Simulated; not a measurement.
# SbPt: one candidate structure, part 2 of 2

Where does SbPt go from the start given, caesium chloride type (Pm-3m, No. 221)?

DFT r2SCAN, scalar-relativistic, plane waves, PAW. Earlier steps stand in the parts before.

## Step 4: Full relaxation

Contents of input.yaml:

```yaml
crystal:
  lattice:
    - [3.3927186343, 0.0, 0.0]
    - [0.0, 3.3927186343, 0.0]
    - [0.0, 0.0, 3.3927186343]
  atoms:
    - { symbol: Sb, position: [0.0, 0.0, 0.0] }
    - { symbol: Pt, position: [0.5, 0.5, 0.5] }
basis:
  ecutwfc: 500
kpoints:
  mp_grid: { grid: [16, 16, 16] }
hamiltonian:
  xc: r2scan
scf:
  occupations: { method: gaussian, width: 0.1 }
output:
  forces: true
  stress: true
  eigenvalues: true
relax:
  adjacent_minimum: "off"
  f_tol: 0.01
  max_steps: 80
  cell: { stress_tol: 0.05 }
```

The run is started by

```console
dft run input.yaml --threads 1 --pin off --max-ram 2560MiB --backend cpu --events-out ev --progress --plain --runs-dir out
```

Log:

```text
Warning: RAYON_NUM_THREADS=1 ignored (pool sized by the plan → 1); use --threads N
Engine: dft, aarch64-unknown-linux-gnu
Pseudopotentials: kind: paw
Pseudopotential: Sb, paw, valence charge 15, recommended cutoff 500 eV (meta_gga), Sb.paw
Pseudopotential: Pt, paw, valence charge 18, recommended cutoff 500 eV (meta_gga), Pt.paw
Functional definition: r2SCAN
  parameter k0 = 0.174
  parameter k1 = 0.065
  parameter a1 = 4.9479
  exchange = r2scan_x(k0 = k0, k1 = k1, a1 = a1)
  correlation = r2scan_c
Crystal: 2 atoms, lattice volume = 39.052 Å³
Basis set: ecut = 500 eV, 1021 PW (Γ), exchange–correlation on 100×100×100 points (64 copies of the dense FFT grid, shifted against one another)
Bands: 21, of which v1, the nominal top of the filled ones, is band 17 counted from 1 (16 counted from 0)
Symmetry: 48 space group operations
Space group: Pm-3m (ITA 221), of the structure as read, at distance tolerance 3.4e-5 Å
k-points: 165 of 4096
Non-local potential: Sb, projectors of the file, l = 0: 2, l = 1: 2, l = 2: 2, l = 3: 2
Non-local potential: Pt, projectors of the file, l = 0: 3, l = 1: 2, l = 2: 2, l = 3: 1
PAW form: soft (Blöchl's): semilocal exchange-correlation on the pseudo side does not see the compensation charge
PAW frozen core: Sb, regenerated for the run's functional (the file was generated under x = pbe(κ = 0.804, μ = 0.2195149727645171), c = pbe(β = 0.06672455060314922))
PAW frozen core: Pt, regenerated for the run's functional (the file was generated under x = pbe(κ = 0.804, μ = 0.2195149727645171), c = pbe(β = 0.06672455060314922))
PAW one-centre angular grid: Sb, 590 points (default); XC on 160 Gauss nodes
PAW one-centre angular grid: Pt, 590 points (default); XC on 160 Gauss nodes
Initial density: superposition of atomic densities (neutral atoms: chi_scale 0, normalization atom), corrected by the library's trained network
Initial wavefunctions: pseudopotential atomic-orbital guess
Functional: x = r2scan, c = r2scan; τ floored in thin density (d = 2e-4 eV/Å³)
SCF iter   1: F=—  HF=-19035.876989 eV  |F-HF|=—  |Δ(HF+E_count)|=         —  Δρ=1.13e-2  dr2=4.93e-2  dr2_τ=9.08e-3  ethr=1.77e-3  ⟨swp⟩=5.5  Hψ=15616  notcnv=0
preconditioner: auto → Kerker (q_TF=auto, 2.653 Å⁻¹)  [metal: Δε(μ)=0.017 eV  Ē_g=9.659 eV  σ=0.100 eV  W_gap=0.09  n_scr=18 (ndim 8)  ℏωp=23.0 eV  f_vac=0.000  D(μ)=0.90/eV (n_scr^D=6)]
SCF iter   2: F=—  HF=-19035.884443 eV  |F-HF|=—  |Δ(HF+E_count)|=   7.45e-3  Δρ=4.16e-3  dr2=3.63e-3  dr2_τ=1.71e-3  ethr=1.50e-4  ⟨swp⟩=2.0  Hψ=6390  notcnv=0  defer=58
SCF iter   3: F=—  HF=-19035.885761 eV  |F-HF|=—  |Δ(HF+E_count)|=   1.32e-3  Δρ=1.74e-3  dr2=5.85e-4  dr2_τ=2.12e-5  ethr=1.10e-5  ⟨swp⟩=2.0  Hψ=4551  notcnv=0  defer=58
SCF iter   4: F=—  HF=-19035.886133 eV  |F-HF|=—  |Δ(HF+E_count)|=   3.72e-4  Δρ=3.63e-4  dr2=5.56e-5  dr2_τ=6.20e-7  ethr=1.77e-6  ⟨swp⟩=2.5  Hψ=5253  notcnv=0  defer=58
SCF iter   5: F=—  HF=-19035.886203 eV  |F-HF|=—  |Δ(HF+E_count)|=   7.09e-5  Δρ=1.31e-4  dr2=5.93e-6  dr2_τ=3.66e-7  ethr=1.68e-7  ⟨swp⟩=2.0  Hψ=5333  notcnv=0  defer=58
SCF iter   6: F=-19035.886206 eV  HF=-19035.886206 eV  |F-HF|=4.53e-8  |Δ(HF+E_count)|=   2.55e-6  Δρ=1.54e-5  dr2=6.25e-8  dr2_τ=2.58e-8  ethr=3.03e-10  ⟨swp⟩=5.6  Hψ=16539  notcnv=0
SCF 1 converged in 6 iterations: F = -19035.886206 eV  dr2 = 6.25e-8
relax step   1: F+E_penalty+E_count = -19035.88620602 eV  Δ(F+E_penalty+E_count) = +0.000e0 eV  max|allowed force component| = 3.247e-28 eV/Å  Δτ_max = 0.0000 Å  P = +0.588 GPa  Ω = 39.052 Å³  (6 SCF iters, dr2 threshold 1.00e-7 eV, accepted)
Crystal: 2 atoms, lattice volume = 39.553 Å³
Initial density: handed on by an earlier stage of this run
Initial wavefunctions: those handed on with the density
iter 1 solved again at ethr=3.34e-6 eV; its pass at ethr=3.10e-3 eV (dr2=1.10e-3 eV) is discarded
SCF iter   1: F=—  HF=-19035.877395 eV  |F-HF|=—  |Δ(HF+E_count)|=         —  Δρ=1.39e-3  dr2=1.15e-3  dr2_τ=5.71e-3  ethr=3.34e-6  ⟨swp⟩=1.3  Hψ=18446  notcnv=0
preconditioner: auto → Kerker (q_TF=auto, 2.647 Å⁻¹)  [metal: Δε(μ)=0.022 eV  Ē_g=9.491 eV  σ=0.100 eV  W_gap=0.13  n_scr=18 (ndim 8)  ℏωp=22.9 eV  f_vac=0.000  D(μ)=0.81/eV (n_scr^D=6)]
SCF iter   2: F=—  HF=-19035.885148 eV  |F-HF|=—  |Δ(HF+E_count)|=   7.75e-3  Δρ=4.55e-4  dr2=4.96e-5  dr2_τ=7.04e-5  ethr=3.34e-6  ⟨swp⟩=2.0  Hψ=5947  notcnv=0
SCF iter   3: F=—  HF=-19035.885157 eV  |F-HF|=—  |Δ(HF+E_count)|=   8.28e-6  Δρ=2.52e-4  dr2=1.65e-5  dr2_τ=1.81e-6  ethr=1.50e-7  ⟨swp⟩=1.6  Hψ=4320  notcnv=0
SCF iter   4: F=—  HF=-19035.885159 eV  |F-HF|=—  |Δ(HF+E_count)|=   2.52e-6  Δρ=7.21e-5  dr2=2.80e-6  dr2_τ=2.06e-7  ethr=4.99e-8  ⟨swp⟩=2.0  Hψ=6001  notcnv=0
SCF iter   5: F=-19035.885159 eV  HF=-19035.885159 eV  |F-HF|=1.09e-8  |Δ(HF+E_count)|=   3.30e-7  Δρ=7.25e-6  dr2=1.97e-8  dr2_τ=2.81e-9  ethr=6.06e-10  ⟨swp⟩=4.2  Hψ=15052  notcnv=0
SCF 2 converged in 5 iterations: F = -19035.885159 eV  dr2 = 1.97e-8
relax step   2: F+E_penalty+E_count = -19035.88515895 eV  Δ(F+E_penalty+E_count) = +1.047e-3 eV  max|allowed force component| = 5.259e-30 eV/Å  Δτ_max = 0.0000 Å  P = -1.159 GPa  Ω = 39.553 Å³  energy of the carried Pulay correction = -1.218e-4 eV  (5 SCF iters, dr2 threshold 2.00e-7 eV, rejected (line search))
Crystal: 2 atoms, lattice volume = 39.219 Å³
iter 1 solved again at ethr=1.58e-6 eV; its pass at ethr=3.10e-3 eV (dr2=5.20e-4 eV) is discarded
SCF iter   1: F=—  HF=-19035.883151 eV  |F-HF|=—  |Δ(HF+E_count)|=         —  Δρ=8.88e-4  dr2=4.73e-4  dr2_τ=2.51e-3  ethr=1.58e-6  ⟨swp⟩=2.0  Hψ=18292  notcnv=0
preconditioner: auto → Kerker (q_TF=auto, 2.651 Å⁻¹)  [metal: Δε(μ)=0.037 eV  Ē_g=9.564 eV  σ=0.100 eV  W_gap=0.20  n_scr=18 (ndim 8)  ℏωp=23.0 eV  f_vac=0.000  D(μ)=0.83/eV (n_scr^D=6)]
SCF iter   2: F=—  HF=-19035.886457 eV  |F-HF|=—  |Δ(HF+E_count)|=   3.31e-3  Δρ=2.74e-4  dr2=1.70e-5  dr2_τ=2.67e-5  ethr=1.43e-6  ⟨swp⟩=2.0  Hψ=5931  notcnv=0
SCF iter   3: F=—  HF=-19035.886457 eV  |F-HF|=—  |Δ(HF+E_count)|=   2.83e-7  Δρ=1.56e-4  dr2=6.34e-6  dr2_τ=6.56e-7  ethr=5.15e-8  ⟨swp⟩=1.4  Hψ=4182  notcnv=0
SCF iter   4: F=—  HF=-19035.886463 eV  |F-HF|=—  |Δ(HF+E_count)|=   5.73e-6  Δρ=3.60e-5  dr2=6.90e-7  dr2_τ=4.98e-8  ethr=1.92e-8  ⟨swp⟩=2.0  Hψ=5991  notcnv=0
SCF iter   5: F=—  HF=-19035.886467 eV  |F-HF|=—  |Δ(HF+E_count)|=   3.90e-6  Δρ=4.95e-6  dr2=9.45e-9  dr2_τ=1.20e-9  ethr=2.09e-9  ⟨swp⟩=2.1  Hψ=4466  notcnv=0
SCF iter   6: F=—  HF=-19035.886467 eV  |F-HF|=—  |Δ(HF+E_count)|=   4.33e-9  Δρ=1.72e-6  dr2=1.44e-9  dr2_τ=2.62e-11  ethr=2.86e-11  ⟨swp⟩=2.0  Hψ=5836  notcnv=0
SCF iter   7: F=—  HF=-19035.886467 eV  |F-HF|=—  |Δ(HF+E_count)|=  6.88e-10  Δρ=6.35e-7  dr2=1.80e-10  dr2_τ=8.60e-12  ethr=4.38e-12  ⟨swp⟩=2.0  Hψ=4647  notcnv=0
SCF iter   8: F=-19035.886467 eV  HF=-19035.886467 eV  |F-HF|=1.46e-11  |Δ(HF+E_count)|=  6.91e-11  Δρ=1.51e-7  dr2=6.10e-12  dr2_τ=2.99e-13  ethr=1.00e-12  ⟨swp⟩=4.1  Hψ=15670  notcnv=0
SCF 3 converged in 8 iterations: F = -19035.886467 eV  dr2 = 6.10e-12
relax step   3: F+E_penalty+E_count = -19035.88646651 eV  Δ(F+E_penalty+E_count) = -2.605e-4 eV  max|allowed force component| = 7.363e-30 eV/Å  Δτ_max = 0.0000 Å  P = -0.009 GPa  Ω = 39.219 Å³  energy of the carried Pulay correction = -4.083e-5 eV  (8 SCF iters, accepted)
Initial wavefunctions: pseudopotential atomic-orbital guess (no wavefunctions were taken with the density)
iter 1 solved again at ethr=1.08e-8 eV; its pass at ethr=3.10e-3 eV (dr2=3.58e-6 eV) is discarded
SCF iter   1: F=—  HF=-19035.886505 eV  |F-HF|=—  |Δ(HF+E_count)|=         —  Δρ=7.87e-6  dr2=3.12e-9  dr2_τ=3.59e-8  ethr=1.08e-8  ⟨swp⟩=4.3  Hψ=27020  notcnv=0
preconditioner: auto → Kerker (q_TF=auto, 2.651 Å⁻¹)  [metal: Δε(μ)=0.036 eV  Ē_g=9.561 eV  σ=0.100 eV  W_gap=0.20  n_scr=18 (ndim 8)  ℏωp=23.0 eV  f_vac=0.000  D(μ)=0.83/eV (n_scr^D=6)]
SCF iter   2: F=—  HF=-19035.886509 eV  |F-HF|=—  |Δ(HF+E_count)|=   4.31e-6  Δρ=4.26e-6  dr2=8.85e-10  dr2_τ=1.11e-9  ethr=9.45e-12  ⟨swp⟩=2.4  Hψ=6413  notcnv=0
SCF iter   3: F=—  HF=-19035.886509 eV  |F-HF|=—  |Δ(HF+E_count)|=   1.71e-9  Δρ=4.51e-7  dr2=3.38e-11  dr2_τ=3.59e-11  ethr=2.68e-12  ⟨swp⟩=2.0  Hψ=4697  notcnv=0
SCF iter   4: F=-19035.886509 eV  HF=-19035.886509 eV  |F-HF|=0.00e0  |Δ(HF+E_count)|=  3.64e-11  Δρ=7.09e-8  dr2=8.66e-13  dr2_τ=5.63e-13  ethr=1.00e-12  ⟨swp⟩=6.3  Hψ=15644  notcnv=0
SCF 4 converged in 4 iterations: F = -19035.886509 eV  dr2 = 8.66e-13
relax step   4: F+E_penalty+E_count = -19035.88650912 eV  Δ(F+E_penalty+E_count) = -4.261e-5 eV  max|allowed force component| = 1.364e-29 eV/Å  Δτ_max = 0.0000 Å  P = -0.008 GPa  Ω = 39.219 Å³  stress off target by 8.24e-3 GPa  SCF on the basis re-selected at this cell (its energy is not comparable with the rows above)  (4 SCF iters)
basis re-selected at this cell: Δ(F+E_penalty+E_count) = -4.261e-5 eV, ΔP = +0.001 GPa vs the last step (what re-selecting the basis moved, of the pressure what is left beyond the Pulay correction that the steps carried, after the strain that the cell walked since its last selection, with what the two solves' SCF thresholds leave and, on support functions, any second-order correction that the steps lacked; it is no measure of the basis error at this ecutwfc). This SCF's stress stands 8.24e-3 GPa from its target on what of the cell is left free (relax.cell.stress_tol is 5.00e-2 GPa) and its largest allowed force component is 1.36e-29 eV/Å (relax.f_tol is 1.00e-2 eV/Å): within both
SCF converged after 4 iterations
Free energy (F): -19035.886509 eV
Harris-Foulkes:  -19035.886509 eV  (|F-HF|=0.00e0)
Internal energy: -19035.882342 eV  (E = F + TS)
E sigma→0 (E₀):  -19035.884426 eV
Entropy (-TS):   -0.004167 eV (-2.084 meV/atom)
Fermi energy:    17.223630 eV
--- Per-component energies (eV) ---
  E_band       = -325.095592
  E_kinetic    = 846.750471
  E_local      = -3020.298821  (includes V_loc(G=0)·N_el)
  E_nonlocal   = 566.443497
  E_hartree    = 1249.775899
  E_xc         = -377.935881
  E_vxc        = -441.521561  (∫ρ·V_xc dr)
  E_paw        = -14082.319685  (= ΣΔE_a)
  E_vpaw       = -804.909742  (= ΣTr[D̂ρ^β])
  E_aug_tail   = 0.000145  (compensation charges beyond the density's cutoff)
  E_vtau       = 28.888614  (kinetic-family band-sum trace: ∫τ·v_τ [+ j·A + Jᵃ·Aᵃ] dr)
  E_ewald      = -4218.572509
  E_core_change = 0.274543  (= ΣΔE_core)
  E_smearing   = -0.004167  (= −TS)
  E_closure    = -0.000000  (closes the sum)
  Σ components = -19035.886509   (vs F -19035.886509, Δ=0.00e0)
--- Forces (eV/Å), atoms counted from 1 ---
  atom   1  Sb     0.00000000     0.00000000     0.00000000
  atom   2  Pt     0.00000000     0.00000000    -0.00000000
  max |Σ_I F_I| component: 2.74e-29 eV/Å
--- Stress (GPa, compression-positive) ---
       -0.008244       0.000000       0.000000
        0.000000      -0.008244       0.000000
        0.000000       0.000000      -0.008244
  P = ⅓ Tr σ = -0.0082 GPa (-0.082 kbar)
--- Band table (eV; the first three rows and the last of 165) ---
  k-point 0: bands = ["-83.0160", "-36.6787", "-36.6787", "-36.6787", "-13.1337", "-13.1337", "-13.0580", "-13.0580", "-13.0580", "3.6981", "12.8024", "12.8024", "14.7342", "14.7342", "14.7342", "17.6511", "17.6511", "17.6511", "20.1803", "25.6764", "25.6764"]
  k-point 1: bands = ["-83.0159", "-36.6797", "-36.6786", "-36.6786", "-13.1335", "-13.1310", "-13.0586", "-13.0586", "-13.0578", "3.7546", "12.7861", "12.8129", "14.6347", "14.6347", "14.7356", "17.1470", "17.8122", "17.8122", "20.6314", "25.6011", "25.8973"]
  k-point 2: bands = ["-83.0159", "-36.6824", "-36.6784", "-36.6784", "-13.1331", "-13.1234", "-13.0606", "-13.0606", "-13.0575", "3.9229", "12.6899", "12.8432", "14.3910", "14.3910", "14.7395", "16.2547", "18.2405", "18.2405", "21.3865", "25.3918", "26.5790"]
  k-point 164: bands = ["-83.0144", "-36.6996", "-36.6996", "-36.6996", "-13.0963", "-13.0963", "-13.0963", "-13.0241", "-13.0241", "10.0718", "10.8590", "10.8590", "10.8590", "15.6029", "15.6029", "18.9747", "18.9747", "18.9747", "19.3741", "19.7449", "19.7449"]
--- Relaxed structure (3 steps of the walk, 2 accepted, 1 SCFs on fresh bases) ---
  F+E_penalty+E_count = -19035.88650912 eV   max|allowed force component| = 1.364e-29 eV/Å   (the final SCF, on the basis selected at the relaxed cell)
  cell:  # Å, volume = 39.2194 Å³
    - [3.397557733053962, 1.925929944387236e-34, 0.0]
    - [6.419766481290786e-35, 3.397557733053962, 0.0]
    - [0.0, 0.0, 3.397557733053962]
  atoms:
    - { symbol: Sb, position: [-5.679178252411037e-46, -3.226805825233544e-48, 0.0] }
    - { symbol: Pt, position: [0.5, 0.5, 0.5] }
```

Wall time 83 s (1 thread of Arm Neoverse V1, shared host); peak memory 0.5 GiB.

Relaxation path:

```
step  energy from step 1 (eV/cell)  largest force component (eV/Å)  pressure (GPa)  volume (Å³)
   1                        0.0000                          0.0000            0.59        39.05
   2                        0.0010                          0.0000           -1.16        39.55
   3                       -0.0003                          0.0000           -0.01        39.22
   4                       -0.0003                          0.0000           -0.01        39.22
```

Step 1 is the start. Step 4 repeats the geometry before it on a plane-wave basis chosen anew for that cell, so its energy need not be comparable with the rows above. Step 2 was tried and not accepted.

|  | before | after | change |
| --- | --- | --- | --- |
| a (Å) | 3.393 | 3.398 | +0.1 % |
| b (Å) | 3.393 | 3.398 | +0.1 % |
| c (Å) | 3.393 | 3.398 | +0.1 % |
| volume (Å³/atom) | 19.53 | 19.61 | +0.4 % |
| shortest distance (Å) | 2.938 | 2.942 | +0.1 % |
| space group (0.01 Å) | Pm-3m | Pm-3m | same |

The run keeps the 48 symmetry operations of the start, so it could not have lowered the symmetry.

## Step 5: Changing settings: mp_grid.shift [0.5, 0.5, 0.5], xc revpbe, ecutwfc left out

Contents of input.yaml:

```yaml
crystal:
  lattice:
    - [3.3975577331, 0.0, 0.0]
    - [0.0, 3.3975577331, 0.0]
    - [0.0, 0.0, 3.3975577331]
  atoms:
    - { symbol: Sb, position: [0.0, 0.0, 0.0] }
    - { symbol: Pt, position: [0.5, 0.5, 0.5] }
kpoints:
  mp_grid: { grid: [16, 16, 16], shift: [0.5, 0.5, 0.5] }
hamiltonian:
  xc: revpbe
scf:
  occupations: { method: gaussian, width: 0.1 }
output:
  forces: true
  eigenvalues: true
  stress: true
```

The run is started by

```console
dft run input.yaml --threads 1 --pin off --max-ram 2560MiB --backend cpu --events-out ev --progress --plain --runs-dir out
```

Log, cut to the lines that bear on the results:

```text
Warning: RAYON_NUM_THREADS=1 ignored (pool sized by the plan → 1); use --threads N
[...]
[... 1 set-up line as earlier in the session ...]
Pseudopotential: Sb, paw, valence charge 15, recommended cutoff 420 eV (normal), Sb.paw
Pseudopotential: Pt, paw, valence charge 18, recommended cutoff 420 eV (normal), Pt.paw
Functional definition: revPBE
[...]
Crystal: 2 atoms, lattice volume = 39.219 Å³
Basis set: ecut = 420 eV, 751 PW (Γ), exchange–correlation on 48×48×48 points (8 copies of the dense FFT grid, shifted against one another)
Bands: 21, of which v1, the nominal top of the filled ones, is band 17 counted from 1 (16 counted from 0)
[... 2 set-up lines as earlier in the session ...]
k-points: 120 of 4096
[...]
SCF iter   1: F=—  HF=-19023.620457 eV  |F-HF|=—  |Δ(HF+E_count)|=         —  Δρ=3.97e-3  dr2=4.40e-3  ethr=1.77e-3  ⟨swp⟩=5.8  Hψ=11200  notcnv=0
[...]
SCF iter   6: F=-19023.619203 eV  HF=-19023.619203 eV  |F-HF|=1.01e-8  |Δ(HF+E_count)|=   4.94e-8  Δρ=7.97e-6  dr2=1.41e-8  ethr=3.03e-10  ⟨swp⟩=6.1  Hψ=9730  notcnv=0
[...]
SCF converged after 6 iterations
Free energy (F): -19023.619203 eV
[...]
E sigma→0 (E₀):  -19023.617071 eV
Entropy (-TS):   -0.004265 eV (-2.133 meV/atom)
Fermi energy:    17.431196 eV
[...]
--- Forces (eV/Å), atoms counted from 1 ---
  atom   1  Sb    -0.00000000     0.00000000     0.00000000
  atom   2  Pt     0.00000000    -0.00000000     0.00000000
[...]
--- Stress (GPa, compression-positive) ---
        4.486413      -0.000000       0.000000
        0.000000       4.486413       0.000000
        0.000000       0.000000       4.486413
  P = ⅓ Tr σ = 4.4864 GPa (44.864 kbar)
--- Band table (eV; the first three rows and the last of 120) ---
  k-point 0: bands = ["-80.7148", "-34.9915", "-34.9915", "-34.9915", "-12.1248", "-12.1248", "-12.0532", "-12.0532", "-12.0531", "4.4697", "13.1811", "13.1811", "14.9800", "15.0331", "15.0331", "17.6558", "17.8747", "17.8747", "20.4117", "25.4351", "25.4351"]
[...]
```

Run time: 5.1 s. Hardware: 1 thread of Arm Neoverse V1, shared host; peak memory 0.36 GiB.

```csv
run,ending,energy change,pressure (GPa),gap (eV),force (eV/Å),cycles,time
step 4,converged,-,0.0,0.00,0.00,-,83 s
variant,converged,not comparable,4.5,0.00,0.00,6,5.1 s
```

A change of functional puts the total energy on another scale; the pressure goes from 0.0 to 4.5 GPa. The k-point mesh and cutoff changed too.

## Step 6: Results

What follows sums up all 2 parts. Changes of volume or cell count from the first structure of part 1.

Formation energies count from the elements, computed with the same settings in runs not shown here.

```
                          quantity                                                                      value
                              cell  a = 3.398 Å, b = 3.398 Å, c = 3.398 Å, α = 90.00°, β = 90.00°, γ = 90.00°
                       space group                                                            Pm-3m (No. 221)
                            volume                                                              19.61 Å³/atom
                   gap on the mesh                                                               none (metal)
formation energy from the elements                                                             +0.016 eV/atom
```

What this shows: The space group stayed Pm-3m, and from the first guess the volume went from 20.50 to 19.61 Å³/atom. The formation energy of +0.02 eV/atom is positive, so the elements lie lower than this structure; another structure of the compound can lie lower. Spin-orbit coupling is left out for Pt, Sb.
